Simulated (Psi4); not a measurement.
**triplet RbI at 4 levels**

We compute a comparison of 4 runs (U-wB97X/def2-TZVPP, UB3LYP/def2-TZVPP, UBHLYP/def2-TZVPP, UPBE0/def2-TZVPP) of triplet RbI. 

The results are computed with Psi4 1.11.

## Step 1: Starting point

RbI: 2 atoms, total charge 0, spin state triplet. SMILES of the parent species: `[Rb][I]`. The bond length is the one measured for the parent species. That shape belongs to the parent species and isn't relaxed for this state.

Bond lengths: Rb1–I2 3.177 Å.

## Step 2: A single-point energy at U-wB97X/def2-TZVPP (core potential) (run 1)

Input file job.dat:

```
memory 1600 mb

molecule m {
  0 3
  Rb     0.000000     0.000000     0.000000
  I      0.000000     0.000000     3.176879
  units angstrom
  symmetry c1
  no_reorient
  no_com
}

set {
  basis def2-TZVPP
  reference uks
  puream true
  e_convergence 1e-09
  d_convergence 1e-08
  scf_type pk
  dft_radial_points 99
  dft_spherical_points 590
  maxiter 100
}

energy_value, wavefunction = energy('wb97x', return_wfn=True)
oeprop(wavefunction, 'DIPOLE', 'MAYER_INDICES', 'LOWDIN_CHARGES', title='WB97X')
```

Command:

```console
$ psi4 -n 1 job.dat job.out
```

job.out:

```text
[...]
    !!!  WARNING: ECP capability is in beta. Please check occupations closely.  !!!
[...]
  Running in c1 symmetry.
[...]
  Nuclear repulsion =   37.478566983744109
[...]
  Multiplicity = 3
[...]
  Nalpha       = 18
  Nbeta        = 16
[...]
    Number of basis functions: 90
[...]
   @UKS iter   1:  -321.64657925340038   -3.14447e+00   7.11105e-03 ADIIS/DIIS
[...]
   @UKS iter  14:  -321.79778473023077   -1.44382e-11   7.28158e-09 DIIS
[...]
   @S^2 Observed:                2.003340521E+00
[...]
  @UKS Final Energy:  -321.79778473023077
   => Energetics <=
    Nuclear Repulsion Energy =             37.4785669837441091
    One-Electron Energy =                -631.1964595449152284
    Two-Electron Energy =                 289.5613783915378576
    DFT Exchange-Correlation Energy =     -17.6412705605975475
    Empirical Dispersion Energy =           0.0000000000000000
    VV10 Nonlocal Energy =                  0.0000000000000000
    Total Energy =                       -321.7977847302307737
[...]
 Multipole Moments:
 ------------------------------------------------------------------------------------
     Multipole            Electronic (a.u.)      Nuclear  (a.u.)        Total (a.u.)
 ------------------------------------------------------------------------------------
 L = 1.  Multiply by 2.5417464519 to convert [e a0] to [Debye]
 Dipole X            :          0.0000011            0.0000000            0.0000011
 Dipole Y            :         -0.0000000            0.0000000           -0.0000000
 Dipole Z            :       -148.8055356          150.0857811            1.2802455
 Magnitude           :                                                    1.2802455
[...]
```

Run time: 9 s. Hardware: 1 thread of Intel Xeon 6975P-C (Granite Rapids), shared host; peak memory 0.61 GiB.

## Step 3: The energy at UB3LYP/def2-TZVPP (core potential) (run 2)

Input file job.py:

```python
import psi4

psi4.set_memory('1600 MB')
psi4.set_num_threads(1)
psi4.set_output_file('psi4.out', False)

m = psi4.geometry("""
0 3
Rb     0.00000000     0.00000000     0.00000000
I      0.00000000     0.00000000     6.00343124
units bohr
symmetry c1
no_reorient
no_com
""")

psi4.set_options({
    'basis': 'def2-TZVPP',
    'reference': 'uks',
    'puream': True,
    'e_convergence': 1e-09,
    'd_convergence': 1e-08,
    'scf_type': 'pk',
    'dft_radial_points': 99,
    'dft_spherical_points': 590,
    'maxiter': 100,
})

e_tot, wfn = psi4.energy("b3lyp", molecule=m, return_wfn=True)
psi4.oeprop(wfn, "DIPOLE", "QUADRUPOLE", "LOWDIN_CHARGES", title="B3LYP")
print(f'b3lyp energy: {e_tot:.10f} Eh')
```

Command:

```console
$ python job.py
```

psi4.out:

```text
[...]
  Running in c1 symmetry.
[...]
  Nuclear repulsion =   37.478567006957171
[...]
  Multiplicity = 3
[...]
  Nalpha       = 18
  Nbeta        = 16
[...]
    Number of basis functions: 90
[...]
   @UKS iter   1:  -321.64972399133467   -2.60518e+00   8.10028e-03 ADIIS/DIIS
[...]
   @UKS iter  11:  -321.85946875611319   -1.60867e-11   4.20181e-09 DIIS
[...]
   @S^2 Observed:                2.002300460E+00
[...]
  @UKS Final Energy:  -321.85946875611319
   => Energetics <=
    Nuclear Repulsion Energy =             37.4785670069571708
    One-Electron Energy =                -631.3819790228492366
    Two-Electron Energy =                 293.1515289874832320
    DFT Exchange-Correlation Energy =     -21.1075857277043362
    Empirical Dispersion Energy =           0.0000000000000000
    VV10 Nonlocal Energy =                  0.0000000000000000
    Total Energy =                       -321.8594687561131877
[...]
 Multipole Moments:
 ------------------------------------------------------------------------------------
     Multipole            Electronic (a.u.)      Nuclear  (a.u.)        Total (a.u.)
 ------------------------------------------------------------------------------------
 L = 1.  Multiply by 2.5417464519 to convert [e a0] to [Debye]
 Dipole X            :         -0.0000000            0.0000000           -0.0000000
 Dipole Y            :         -0.0000001            0.0000000           -0.0000001
 Dipole Z            :       -149.3168587          150.0857810            0.7689223
 Magnitude           :                                                    0.7689223
 L = 2.  Multiply by 1.3450342976 to convert [e a0^2] to [Debye ang]
 Quadrupole XX       :        -40.7782476            0.0000000          -40.7782476
 Quadrupole XY       :          0.3003125            0.0000000            0.3003125
[...]
```

On the terminal:

```text
b3lyp energy: -321.8594687561 Eh
```

Wall time 6.9 s (1 thread of Intel Xeon 6975P-C (Granite Rapids), shared host); peak memory 0.55 GiB.

Run 3 isn't shown in full; the table further down has it.

## Step 4: A single-point energy at UPBE0/def2-TZVPP (core potential) (run 4)

Input file job.json:

```json
{
 "schema_name": "qcschema_input",
 "schema_version": 1,
 "molecule": {
  "schema_name": "qcschema_molecule",
  "schema_version": 2,
  "symbols": ["Rb", "I"],
  "geometry": [0.0, 0.0, 0.0, 0.0, 0.0, 6.00343124],
  "molecular_charge": 0,
  "molecular_multiplicity": 3,
  "fix_symmetry": "c1",
  "fix_com": true,
  "fix_orientation": true
 },
 "driver": "energy",
 "model": {
  "method": "pbe0",
  "basis": "def2-TZVPP"
 },
 "keywords": {
  "reference": "uks",
  "puream": true,
  "e_convergence": 1e-09,
  "d_convergence": 1e-08,
  "scf_type": "pk",
  "dft_radial_points": 99,
  "dft_spherical_points": 590,
  "maxiter": 100,
  "scf_properties": ["MULLIKEN_CHARGES", "LOWDIN_CHARGES", "WIBERG_LOWDIN_INDICES"]
 }
}
```

Command:

```console
$ psi4 --qcschema job.json -n 1 --memory 1600MB
```

stdout:

```text
[...]
    !!!  WARNING: ECP capability is in beta. Please check occupations closely.  !!!
[...]
  Running in c1 symmetry.
[...]
  Nuclear repulsion =   37.478567006957171
[...]
  Multiplicity = 3
[...]
  Nalpha       = 18
  Nbeta        = 16
[...]
    Number of basis functions: 90
[...]
   @UKS iter   1:  -321.57806363778127   -2.66688e+00   7.74145e-03 DIIS/ADIIS
[...]
   @UKS iter  11:  -321.76034711866509   -1.30683e-10   9.88403e-09 DIIS
[...]
   @S^2 Observed:                2.003417480E+00
[...]
  @UKS Final Energy:  -321.76034711866509
   => Energetics <=
    Nuclear Repulsion Energy =             37.4785670069571708
    One-Electron Energy =                -631.3496480915380289
    Two-Electron Energy =                 291.8900575771249919
    DFT Exchange-Correlation Energy =     -19.7793236112092572
    Empirical Dispersion Energy =           0.0000000000000000
    VV10 Nonlocal Energy =                  0.0000000000000000
    Total Energy =                       -321.7603471186650950
[...]
 Multipole Moments:
 ------------------------------------------------------------------------------------
     Multipole            Electronic (a.u.)      Nuclear  (a.u.)        Total (a.u.)
 ------------------------------------------------------------------------------------
 L = 1.  Multiply by 2.5417464519 to convert [e a0] to [Debye]
 Dipole X            :         -0.0000000            0.0000000           -0.0000000
 Dipole Y            :         -0.0000001            0.0000000           -0.0000001
 Dipole Z            :       -149.2062120          150.0857810            0.8795690
 Magnitude           :                                                    0.8795690
[...]
```

The result, in JSON:

```text
{
 "driver": "energy",
 "model": {
  "method": "pbe0",
  "basis": "def2-TZVPP"
 },
 "success": true,
 "return_result": -321.7603471186651,
 "properties": {
  "calcinfo_nbasis": 90,
  "calcinfo_nmo": 90,
  "calcinfo_nalpha": 18,
  "calcinfo_nbeta": 16,
  "calcinfo_natom": 2,
  "nuclear_repulsion_energy": 37.47856700695717,
  "return_energy": -321.7603471186651,
  "scf_one_electron_energy": -631.349648091538,
  "scf_two_electron_energy": 291.890057577125,
  "scf_xc_energy": -19.779323611209257,
  "scf_dipole_moment": [-1.5814401139040648e-08, -7.000931447418947e-08, 0.8795690229898128],
  "scf_total_energy": -321.7603471186651,
  "scf_iterations": 11
 }
}
```

It took 6.6 s on 1 thread of Intel Xeon 6975P-C (Granite Rapids), shared host; peak memory 0.56 GiB.

## Step 5: The series

```
run                                level      task  energy (Eh)  dipole moment (D)  HOMO energy (eV)   ⟨S²⟩  wall time
  1  U-wB97X/def2-TZVPP (core potential)    energy  -321.797785               3.25             -3.58  2.003        9 s
  2   UB3LYP/def2-TZVPP (core potential)    energy  -321.859469               1.95             -2.54  2.002      6.9 s
  3   UBHLYP/def2-TZVPP (core potential)  gradient  -321.660691               2.36             -2.88  2.004       11 s
  4    UPBE0/def2-TZVPP (core potential)    energy  -321.760347               2.24             -2.62  2.003      6.6 s
```

## Step 6: Outcome

```
                                 quantity          value
                      run 4: total energy  -321.76035 Eh
                     run 4: dipole moment         2.24 D
run 4: HOMO energy (highest over α and β)       -2.62 eV
                              run 4: ⟨S²⟩          2.003
```

**Reading.** The dipole moment (its size) runs from 1.95 D (UB3LYP/def2-TZVPP) to 3.25 D (U-wB97X/def2-TZVPP). Totals of different functionals can't be ranked against each other. All runs together took 34 s, the longest 11 s.

Huber and Herzberg's tables give the ground state of this molecule as 1Σ+; the runs here treat another spin state.
